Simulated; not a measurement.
**RbBi2: properties at the relaxed cell**

The task here is to estimate one member of a computed series from the others.

Computed with an electronic-structure code (DFT PBE, scalar-relativistic, plane waves, PAW, unless a step's input says otherwise).

## Starting point

It takes space group Fd-3m (No. 227, cubic). The conventional cell has a = 9.676 Å, b = 9.676 Å, c = 9.676 Å, α = 90.00°, β = 90.00°, γ = 90.00°. Around Rb (site symmetry -43m) lie 12 Bi at 4.01 Å and 4 Rb at 4.19 Å. Around Bi (site symmetry -3m) lie 6 Bi at 3.42 Å.

Coordinates:

```cif
data_structure
_symmetry_space_group_name_H-M 'Fd-3m:1'
_symmetry_Int_Tables_number 227
_cell_length_a 9.6764
_cell_length_b 9.6764
_cell_length_c 9.6764
_cell_angle_alpha 90.000
_cell_angle_beta 90.000
_cell_angle_gamma 90.000
_cell_volume 906.04
loop_
_atom_site_label
_atom_site_type_symbol
_atom_site_symmetry_multiplicity
_atom_site_Wyckoff_symbol
_atom_site_fract_x
_atom_site_fract_y
_atom_site_fract_z
_atom_site_occupancy
Rb1 Rb 8 a 0.50000 0.00000 0.50000 1
Bi1 Bi 16 d 0.12500 0.87500 0.37500 1
```

It goes back to an entry of the Materials Project.

It is the result of an earlier relaxation at this level (volume 37.75 Å³/atom; gap on the mesh: none (metal)).

The first run:

File input.yaml:

```yaml
crystal:
  lattice:
    - [0.0, 4.8382192837, 4.8382192837]
    - [4.8382192837, 0.0, 4.8382192837]
    - [4.8382192837, 4.8382192837, 0.0]
  atoms:
    - { symbol: Rb, position: [0.5, 0.5, 0.5] }
    - { symbol: Rb, position: [0.75, 0.75, 0.75] }
    - { symbol: Bi, position: [0.625, 0.125, 0.125] }
    - { symbol: Bi, position: [0.125, 0.125, 0.125] }
    - { symbol: Bi, position: [0.125, 0.125, 0.625] }
    - { symbol: Bi, position: [0.125, 0.625, 0.125] }
basis:
  ecutwfc: 420
kpoints:
  mp_grid: { grid: [6, 6, 6] }
hamiltonian:
  xc: pbesol
scf:
  occupations: { method: gaussian, width: 0.1 }
output:
  forces: true
  stress: true
  eigenvalues: true
relax:
  adjacent_minimum: "off"
  f_tol: 0.005
  max_steps: 50
  cell: { stress_tol: 0.05 }
```

Launch:

```sh
> dft run input.yaml --threads 4 --pin off --max-ram 10240MiB --backend cpu --events-out ev --progress --plain --runs-dir out
```

Among the steps run: The cell under PBEsol; Relaxing with PBE+D3(BJ); Relaxing with LDA; The cell under r2SCAN.

One of the session's tables, all rows but one given; the rest of the session is left out.

| functional | a (Å) | b (Å) | c (Å) | volume (Å³/atom) |
| --- | --- | --- | --- | --- |
| PBE | 6.842 | 6.842 | 6.842 | 37.75 |
| PBEsol | 6.709 | 6.709 | 6.709 | 35.58 |
| PBE+D3(BJ) | 6.729 | 6.729 | 6.729 | 35.91 |
| LDA | 6.630 | 6.630 | 6.630 | 34.34 |
| r2SCAN | ? | ? | ? | ? |

**Question.** Estimate the row for r2SCAN.

As computed: a (Å): 6.789; b (Å): 6.789; c (Å): 6.789; volume (Å³/atom): 36.87. In the column «a (Å)» it lies between PBE+D3(BJ) (6.729) and PBE (6.842).

The volumes rise in the order LDA, PBEsol, PBE+D3(BJ), r2SCAN, PBE, over 9.9 %. The runs treat Bi without spin-orbit coupling.

Wall time of the runs with 6 atoms in the input, where recorded: PBE+D3(BJ) cell relaxation, 14 s; LDA cell relaxation, 19 s; PBEsol cell relaxation, 20 s; PBE cell relaxation, 20 s; r2SCAN cell relaxation, 37 s. They ran on 4 threads of Intel Xeon at 2.7 GHz. The times give a sense of scale, and aren't a controlled comparison. The hosts were shared, so the times are rough. The program was a development build.
